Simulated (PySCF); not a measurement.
# 4-vinylphenol: a tour of settings

Aim: see how 4-vinylphenol (`C=Cc1ccc(O)cc1`) answers to the choice of functional, basis, grid and SCF options.

Programs: PySCF 2.14.0, with density-fitted response routines of our own. Each step states its level of theory. These are calculated values for one molecule, in the gas phase or a continuum, unless marked as measured. Atoms count from 0, in the outputs and in this text.

## Step 1: Starting geometry

17 atoms, charge 0, multiplicity 1; geometry from: GFN2-xTB.

Bonds of the start (Å): C0–C1 1.33, C1–C2 1.46, C2–C3 1.40, C3–C4 1.38, C4–C5 1.39, C5–O6 1.36, C5–C7 1.39, C7–C8 1.38, C8–C2 1.39, C0–H9 1.08, C0–H10 1.08, C1–H11 1.08, C3–H12 1.08, C4–H13 1.08, O6–H14 0.96, C7–H15 1.08, C8–H16 1.08.

## Step 2: Shielding tensors: WP04/pcSseg-0

The job: settings as JSON, then the geometry in Å.

```
{"job": {"kind": "nmr", "xc": "WP04", "basis": "pcSseg-0", "pop": false, "scf": {"guess": "vsap"}}, "charge": 0, "multiplicity": 1}
C      2.979463    -0.796642    -0.004515
C      2.045778    -0.014945    -0.534741
C      0.648472     0.078282    -0.133504
C     -0.189919     0.975983    -0.800183
C     -1.519464     1.107251    -0.463554
C     -2.055135     0.333516     0.561735
O     -3.370854     0.488165     0.869668
C     -1.235429    -0.565336     1.235419
C      0.095275    -0.689218     0.891466
H      3.989581    -0.791770    -0.376750
H      2.784439    -1.469159     0.813161
H      2.318814     0.638205    -1.355353
H      0.213872     1.583548    -1.597508
H     -2.163914     1.801258    -0.979403
H     -3.610502    -0.103568     1.593039
H     -1.646485    -1.168795     2.034957
H      0.709009    -1.394746     1.429435
```

Level: GIAO WP04/pcSseg-0 NMR shielding, non-relativistic, gas phase.

Run with:

```
$ OMP_NUM_THREADS=1 python probes_run.py task.json out
```

One launch serves the whole session: the jobs run in the order shown.

The program printed:

```text
final grid: 143848 points
cycle   1  E = -392.1157738440  dE =  1.379e-01  |g| = 1.896e+00  |ddm| = 5.030e+00
cycle   2  E = -391.5696698534  dE =  5.461e-01  |g| = 2.389e+00  |ddm| = 5.896e+00
cycle   3  E = -393.0221955739  dE = -1.453e+00  |g| = 7.143e-01  |ddm| = 3.662e+00
cycle   4  E = -393.1405692150  dE = -1.184e-01  |g| = 2.380e-01  |ddm| = 9.816e-01
cycle   5  E = -393.1551739857  dE = -1.460e-02  |g| = 8.015e-02  |ddm| = 3.483e-01
cycle   6  E = -393.1569751208  dE = -1.801e-03  |g| = 1.150e-02  |ddm| = 1.040e-01
cycle   7  E = -393.1570023000  dE = -2.718e-05  |g| = 6.546e-03  |ddm| = 1.945e-02
cycle   8  E = -393.1570133499  dE = -1.105e-05  |g| = 9.226e-04  |ddm| = 7.919e-03
cycle   9  E = -393.1570135488  dE = -1.989e-07  |g| = 4.470e-04  |ddm| = 1.675e-03
cycle  10  E = -393.1570136057  dE = -5.692e-08  |g| = 1.221e-04  |ddm| = 7.280e-04
cycle  11  E = -393.1570136102  dE = -4.487e-09  |g| = 2.420e-05  |ddm| = 1.865e-04
cycle  12  E = -393.1570136103  dE = -1.526e-10  |g| = 1.104e-05  |ddm| = 4.123e-05
converged SCF energy = -393.1570136103

GIAO shielding tensors (ppm)
atom      isotropic    diamagn.    paramagn.     s11        s22        s33       span
  0 C       65.585     256.861    -191.276    -43.203     71.107    168.850    212.053
  1 C       39.812     256.704    -216.892    -75.101     52.057    142.481    217.582
  2 C       47.121     270.948    -223.826    -41.338      9.324    173.377    214.715
  3 C       43.575     260.984    -217.409    -56.076     29.410    157.391    213.466
  4 C       58.999     258.922    -199.923    -28.363     40.537    164.823    193.185
  5 C       14.614     264.301    -249.687    -72.980      2.207    114.616    187.595
  6 O      191.870     390.881    -199.010    134.256    218.548    222.806     88.551
  7 C       61.774     261.972    -200.198    -27.178     57.303    155.198    182.377
  8 C       52.120     261.414    -209.294    -51.508     33.127    174.740    226.248
  9 H       28.191      27.634       0.557     26.427     27.213     30.932      4.505
 10 H       27.623      32.406      -4.784     25.362     26.122     31.384      6.023
 11 H       27.043      30.445      -3.402     24.673     25.942     30.514      5.841
 12 H       26.522      32.527      -6.005     23.537     26.423     29.608      6.071
 13 H       26.623      29.983      -3.360     23.422     27.096     29.349      5.927
 14 H       29.683      29.100       0.583     23.282     28.623     37.145     13.864
 15 H       27.338      31.998      -4.660     24.294     27.707     30.014      5.720
 16 H       25.943      34.155      -8.212     21.874     25.765     30.189      8.315
```

Run time: 15 s. Hardware: 1 thread of Arm Neoverse V2, shared host; peak memory 0.56 GiB.

The references, computed at this level on geometries of the same kind, shield at (ppm): 1H TMS 33.47, 13C TMS 185.2, 17O H2O 321.6. Their shielding less the atom's gives the shift. The references are single molecules in the gas phase, so shifts against H2O, NH3, PH3, H3PO4 or CFCl3 are not on the usual liquid scales and can be off by tens of ppm. Atoms listed in one row are averaged.

| atoms | environment | σ (ppm) | δ (ppm) |
| --- | --- | --- | --- |
| C5 | aromatic carbon bearing oxygen | 14.6 | 170.6 |
| C1 | alkene CH | 39.8 | 145.4 |
| C2 | substituted aromatic carbon | 47.1 | 138.1 |
| C3, C8 | aromatic CH | 47.8 | 137.4 |
| C4, C7 | aromatic CH | 60.4 | 124.8 |
| C0 | terminal =CH2 carbon | 65.6 | 119.6 |
| H12, H16 | hydrogen on an aromatic CH | 26.23 | 7.24 |
| H13, H15 | hydrogen on an aromatic CH | 26.98 | 6.49 |
| H11 | hydrogen on an alkene CH | 27.04 | 6.43 |
| H10 | hydrogen on a terminal =CH2 carbon | 27.62 | 5.85 |
| H9 | hydrogen on a terminal =CH2 carbon | 28.19 | 5.28 |
| H14 | hydrogen on a phenol-type oxygen | 29.68 | 3.79 |
| O6 | phenol-type oxygen | 191.9 | 129.7 |

Ring of atoms C2, C3, C4, C5, C7, C8: NICS(0) -8.3, NICS(1) -10.1, NICS(1)zz -22.5 ppm (means of both faces).

The fields below are evaluated on a grid from the run's orbitals.

Frontier orbitals at WP04/pcSseg-0, with the share of their density that lies nearest to each atom:

| orbital | energy (eV) | lies on |
| --- | --- | --- |
| HOMO | -7.38 | C0, C2 about 17 % each; C5 14 %; O6 13 % |
| LUMO | -2.85 | C0 20 %; 4 C atoms about 13 % each |

ELF in a plane through or near 17 of the atoms.

Ten even steps from '0' (0.00) to '9' (1.00):
```
0000000000000000000000000000
0000000000000000000000000000
0000000000000000000000000000
0000000000000000142000000000
0000000000028300899100000000
0000002992089901999500000000
0000003997099933999105300000
0000123997038457444059940000
0004998133016337286279720000
0006999236457942651745620000
0004998574488320452668840000
0000651162474865588147730000
0000000599614448436101100000
0000000999507965699930000000
0000000698009982399970000000
0000000000019980079820000000
0000000000007940013000000000
0000000000000000000000000000
0000000000000000000000000000
0000000000000000000000000000
```
The map spans 13.4 Å across and 10.0 Å up, centred on the molecule. Atoms in the plane (x, y in Å): C0 (-3.1, 0.5), C1 (-2.1, -0.5), C2 (-0.7, -0.3), C3 (0.2, -1.4), C4 (1.5, -1.3), C5 (2.1, 0.0), O6 (3.5, 0.1), C7 (1.3, 1.1), C8 (-0.1, 1.0), H9 (-4.1, 0.2), H10 (-2.8, 1.5), H11 (-2.4, -1.5), H12 (-0.3, -2.4), H13 (2.2, -2.1), H14 (3.7, 1.0), H15 (1.7, 2.1), H16 (-0.7, 1.9).

On the surface of density 0.002 e/bohr³ the electrostatic potential runs from -1.65 V near O6 to 2.63 V near H14.

## Step 3: Excited states and response: PBE0/def2-SVPD

The job, as its differences from that of step 2:

```diff
@@ -1,2 +1,2 @@
-{"job": {"kind": "nmr", "xc": "WP04", "basis": "pcSseg-0", "pop": false, "scf": {"guess": "vsap"}}, "charge": 0, "multiplicity": 1}
+{"job": {"kind": "uv", "xc": "PBE0", "basis": "def2-SVPD", "nstates": 1, "ntriplets": 2, "tda": true, "scf": {"damp": 0.1, "conv": 1e-06}}, "charge": 0, "multiplicity": 1}
 C      2.979463    -0.796642    -0.004515
```

Level: TDA PBE0/def2-SVPD, vertical, gas phase, core orbitals frozen in the response.

The program printed:

```text
damping 0.10 in the first 6 cycles
final grid: 143848 points
cycle   1  E = -384.0829669563  dE =  1.555e+00  |g| = 5.938e-01  |ddm| = 1.303e+01
cycle   2  E = -384.0840045373  dE = -1.038e-03  |g| = 6.252e-01  |ddm| = 3.173e+00
cycle   3  E = -384.0607314965  dE =  2.327e-02  |g| = 7.301e-01  |ddm| = 2.910e+00
cycle   4  E = -383.9837530371  dE =  7.698e-02  |g| = 9.533e-01  |ddm| = 3.771e+00
cycle   5  E = -383.8733543810  dE =  1.104e-01  |g| = 1.210e+00  |ddm| = 4.797e+00
cycle   6  E = -383.1633142036  dE =  7.100e-01  |g| = 2.176e+00  |ddm| = 9.309e+00
cycle   7  E = -381.9073837778  dE =  1.256e+00  |g| = 3.149e+00  |ddm| = 1.291e+01
cycle   8  E = -384.1066644756  dE = -2.199e+00  |g| = 4.470e-01  |ddm| = 9.574e+00
cycle   9  E = -384.0969871165  dE =  9.677e-03  |g| = 4.816e-01  |ddm| = 2.629e+00
cycle  10  E = -384.1615525224  dE = -6.457e-02  |g| = 5.178e-02  |ddm| = 1.261e+00
cycle  11  E = -384.1621314692  dE = -5.789e-04  |g| = 2.509e-02  |ddm| = 2.353e-01
cycle  12  E = -384.1622957084  dE = -1.642e-04  |g| = 6.803e-03  |ddm| = 7.922e-02
cycle  13  E = -384.1623067026  dE = -1.099e-05  |g| = 1.984e-03  |ddm| = 1.997e-02
cycle  14  E = -384.1623077123  dE = -1.010e-06  |g| = 4.298e-04  |ddm| = 8.016e-03
cycle  15  E = -384.1623077501  dE = -3.773e-08  |g| = 1.993e-04  |ddm| = 2.183e-03
converged SCF energy = -384.1623077501

Static polarisability (au): isotropic 102.726, principal 56.314 98.761 153.102

Singlet excitations
state   eV       nm        f      main configurations
  1   4.7522    260.9   0.07849   H->L+1 0.49, H->L 0.32, H-1->L 0.15

Triplet excitations (Tamm-Dancoff, eV): 3.0830 4.0048
```

Run time: 44 s. Hardware: 1 thread of Arm Neoverse V2, shared host; peak memory 0.99 GiB.

Frontier orbitals and where they lie:

| orbital | eV | atoms |
| --- | --- | --- |
| HOMO−3 | -9.64 | C8 12 %, C2 11 %, C5 9 % |
| HOMO−2 | -8.26 | C1 25 %, C0 21 %, O6 14 % |
| HOMO−1 | -7.54 | C3 21 %, C4 21 %, C7 20 % |
| HOMO | -6.16 | C0 17 %, C2 15 %, C5 13 % |
| LUMO | -0.91 | C0 19 %, C1 15 %, C8 13 % |
| LUMO+1 | -0.33 | C3 23 %, C7 19 %, C4 15 % |
| LUMO+2 | 0.48 | O6 37 %, H14 25 %, H15 13 % |

With each of the 1 states as a Gaussian band of 0.4 eV half-width at 1/e, the curve within the window shown has maxima at 260 nm (ε 3,200) L/(mol cm). Beyond the last state computed it falls off for lack of states. The curve at chosen wavelengths:

```
 nm  ε (L/mol/cm)
245          1811
247          2089
249          2355
251          2599
253          2809
256          3043
258          3137
260          3176
262          3163
264          3100
266          2992
268          2846
270          2669
273          2365
275          2148
277          1928
279          1711
281          1502
283          1305
285          1122
287           957
290           740
292           617
294           511
296           419
298           342
```

Leading natural transition orbitals of singlet state 1: the hole lies on C0, C2 about 17 % each; C5 14 %; O6 10 %; the particle on C8 22 %; C4, C7 about 14 % each; H16 7 %.

Ground-state properties from the same run:

| property | computed |
| --- | --- |
| dipole moment (D) | 1.30 |
| polarisability (Å³) | 15.22 |
| HOMO–LUMO gap (eV) | 5.25 |
| −ε(HOMO) (eV) | 6.16 |

## Step 4: NMR shieldings: LC-wPBE/cc-pVDZ

The job, as its differences from that of step 3:

```diff
@@ -1,2 +1,2 @@
-{"job": {"kind": "uv", "xc": "PBE0", "basis": "def2-SVPD", "nstates": 1, "ntriplets": 2, "tda": true, "scf": {"damp": 0.1, "conv": 1e-06}}, "charge": 0, "multiplicity": 1}
+{"job": {"kind": "nmr", "xc": "LC-wPBE", "basis": "cc-pVDZ", "pop": false, "scf": {"aux": "def2-universal-jkfit", "damp": 0.2}}, "charge": 0, "multiplicity": 1}
 C      2.979463    -0.796642    -0.004515
```

Level: GIAO LC-wPBE/cc-pVDZ NMR shielding, non-relativistic, gas phase.

The program printed:

```text
damping 0.20 in the first 6 cycles
final grid: 143848 points
cycle   1  E = -384.5325921069  dE =  2.278e+00  |g| = 5.896e-01  |ddm| = 8.217e+00
cycle   2  E = -384.5907927038  dE = -5.820e-02  |g| = 3.422e-01  |ddm| = 1.431e+00
cycle   3  E = -384.6050105710  dE = -1.422e-02  |g| = 2.188e-01  |ddm| = 7.328e-01
cycle   4  E = -384.6100993909  dE = -5.089e-03  |g| = 1.436e-01  |ddm| = 4.744e-01
cycle   5  E = -384.6122000637  dE = -2.101e-03  |g| = 9.472e-02  |ddm| = 3.037e-01
cycle   6  E = -384.6119473665  dE =  2.527e-04  |g| = 1.022e-01  |ddm| = 2.524e-01
cycle   7  E = -384.6116699415  dE =  2.774e-04  |g| = 1.100e-01  |ddm| = 2.701e-01
cycle   8  E = -384.6137835096  dE = -2.114e-03  |g| = 9.670e-04  |ddm| = 1.398e-01
cycle   9  E = -384.6137838051  dE = -2.955e-07  |g| = 4.984e-04  |ddm| = 2.277e-03
cycle  10  E = -384.6137839063  dE = -1.012e-07  |g| = 1.018e-04  |ddm| = 1.189e-03
cycle  11  E = -384.6137839067  dE = -4.428e-10  |g| = 5.583e-05  |ddm| = 4.228e-04
cycle  12  E = -384.6137839099  dE = -3.163e-09  |g| = 2.035e-05  |ddm| = 1.734e-04
cycle  13  E = -384.6137839105  dE = -6.036e-10  |g| = 8.286e-06  |ddm| = 9.649e-05
converged SCF energy = -384.6137839105

GIAO shielding tensors (ppm)
atom      isotropic    diamagn.    paramagn.     s11        s22        s33       span
  0 C       89.138     255.742    -166.604    -19.118     96.920    189.611    208.729
  1 C       61.913     251.385    -189.472    -51.279     76.537    160.479    211.758
  2 C       71.110     252.692    -181.582    -18.398     40.721    191.005    209.403
  3 C       65.142     256.750    -191.608    -33.490     52.012    176.904    210.393
  4 C       84.761     255.185    -170.425      1.062     69.165    184.055    182.994
  5 C       42.439     258.689    -216.250    -48.719     35.185    140.851    189.569
  6 O      237.842     381.256    -143.414    190.312    250.053    273.162     82.850
  7 C       86.166     259.427    -173.261      2.699     81.281    174.518    171.819
  8 C       73.473     258.796    -185.324    -29.442     54.745    195.115    224.558
  9 H       26.366      27.314      -0.948     24.327     25.029     29.742      5.415
 10 H       25.740      34.947      -9.207     23.433     23.817     29.969      6.535
 11 H       25.033      31.536      -6.503     22.564     23.083     29.452      6.888
 12 H       24.428      33.530      -9.102     21.274     23.636     28.373      7.099
 13 H       24.792      30.133      -5.341     21.243     24.754     28.379      7.136
 14 H       28.029      31.531      -3.502     20.339     26.805     36.943     16.604
 15 H       25.158      33.228      -8.070     21.453     25.121     28.901      7.449
 16 H       23.768      35.860     -12.092     19.546     23.000     28.759      9.213
```

It took 35 s on 1 thread of Arm Neoverse V2, shared host; peak memory 0.96 GiB.

Key values: δ C5 160.7, C1 141.2, C3 133.8, C2 132.0, H12 7.71, H13 6.83 ppm (means over like atoms).

(Part 1 of 2 ends here.)
